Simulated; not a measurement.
**YIn: stress in a strained cell**

YIn is deformed so: equal xx and yy strain of -2 %. What stress and forces result, by LAPW, PAW and all-electron datasets made for the crystal?

Computed with an electronic-structure code (DFT PBEsol, scalar-relativistic, unless a step's input says otherwise).

**1. Starting point**

The structure is cubic, space group Pm-3m (No. 221). Conventional cell: a = 3.810 Å, b = 3.810 Å, c = 3.810 Å, α = 90.00°, β = 90.00°, γ = 90.00°. Around Y (site symmetry m-3m) lie 8 In at 3.30 Å. Around In (site symmetry m-3m) lie 8 Y at 3.30 Å.

Coordinates:

```xyz
2
Lattice="3.8100 0.0000 0.0000 0.0000 3.8100 0.0000 0.0000 0.0000 3.8100" Properties=species:S:1:pos:R:3 pbc="T T T"
Y     1.9050    1.9050    1.9050
In    0.0000    0.0000    0.0000
```

Atoms are numbered in the order of the input: Y1, In2.

**2. The deformed structure**

Space group Pm-3m before, P4/mmm after.

**3. All-electron LAPW**

The input, input.yaml:

```yaml
crystal:
  lattice:
    - [3.7338, 0.0, 0.0]
    - [0.0, 3.7338, 0.0]
    - [0.0, 0.0, 3.81]
  atoms:
    - { symbol: "Y", position: [0.5, 0.5, 0.5] }
    - { symbol: In, position: [0.0, 0.0, 0.0] }
kpoints:
  mp_grid: { grid: [10, 10, 10] }
  band_path:
    path:
      - [0.0, 0.0, 0.0]
      - [0.0, 0.5, 0.0]
      - [0.5, 0.5, 0.0]
      - [0.0, 0.0, 0.0]
      - [0.0, 0.0, 0.5]
      - [0.0, 0.5, 0.5]
      - [0.5, 0.5, 0.5]
      - [0.0, 0.0, 0.5]
      - [0.0, 0.5, 0.0]
    npoints: 5
scf:
  occupations: { method: fermi_dirac, width: 0.03 }
hamiltonian:
  xc: pbesol
  pseudopotentials: { kind: all_electron, lapw: { basis_error: 0.0005 } }
output:
  forces: true
  stress: true
  eigenvalues: true
```

The run is started by

```
$ dft run input.yaml --threads 1 --pin off --max-ram 3072MiB --backend cpu --events-out ev --progress --plain --runs-dir out
```

**4. PAW on the default files**

The input, input.yaml:

```yaml
crystal:
  lattice:
    - [3.7338, 0.0, 0.0]
    - [0.0, 3.7338, 0.0]
    - [0.0, 0.0, 3.81]
  atoms:
    - { symbol: "Y", position: [0.5, 0.5, 0.5] }
    - { symbol: In, position: [0.0, 0.0, 0.0] }
kpoints:
  mp_grid: { grid: [10, 10, 10] }
scf:
  occupations: { method: fermi_dirac, width: 0.03 }
hamiltonian:
  xc: pbesol
  pseudopotentials: { kind: paw }
output:
  forces: true
  stress: true
  eigenvalues: true
  efg: { contact_densities: true }
  write_density: true
  write_potential: true
  elf: true
  volumetric_format: npy
```

**5. All-electron PAW on datasets made for the crystal**

Changes to input.yaml since step 4:

```diff
@@ -14,3 +14,3 @@
   xc: pbesol
-  pseudopotentials: { kind: paw }
+  pseudopotentials: { kind: all_electron, datasets: crystal }
 output:
@@ -20,5 +20 @@
   efg: { contact_densities: true }
-  write_density: true
-  write_potential: true
-  elf: true
-  volumetric_format: npy
```

(Steps that only read results are left out.)

**Question.** What will these runs give? Wanted: pressure; largest shear or deviatoric stress.

**Answer**, as computed:

```
                                 quantity                                              value
                                 pressure  LAPW -2.51, PAW -2.52, crystal datasets -2.51 GPa
largest shear or deviatoric stress (LAPW)                                           0.23 GPa
```

**Reading.** The largest part of the stress beyond the pressure is 0.23 GPa in size, in the zz component; the atoms are carried along and not relaxed. No run of the undeformed cell stands beside it, so the pressure holds what the given cell had before the change. PAW: stress within 0.01 GPa of LAPW. Crystal datasets: stress within 0.01 GPa of LAPW.

Time and hardware: 3 timed runs behind this (inputs of 2 atoms) took 11 to 45 s of wall time each, on one thread of Arm Neoverse V1. The hosts were shared, so the times are rough. The program was a development build.
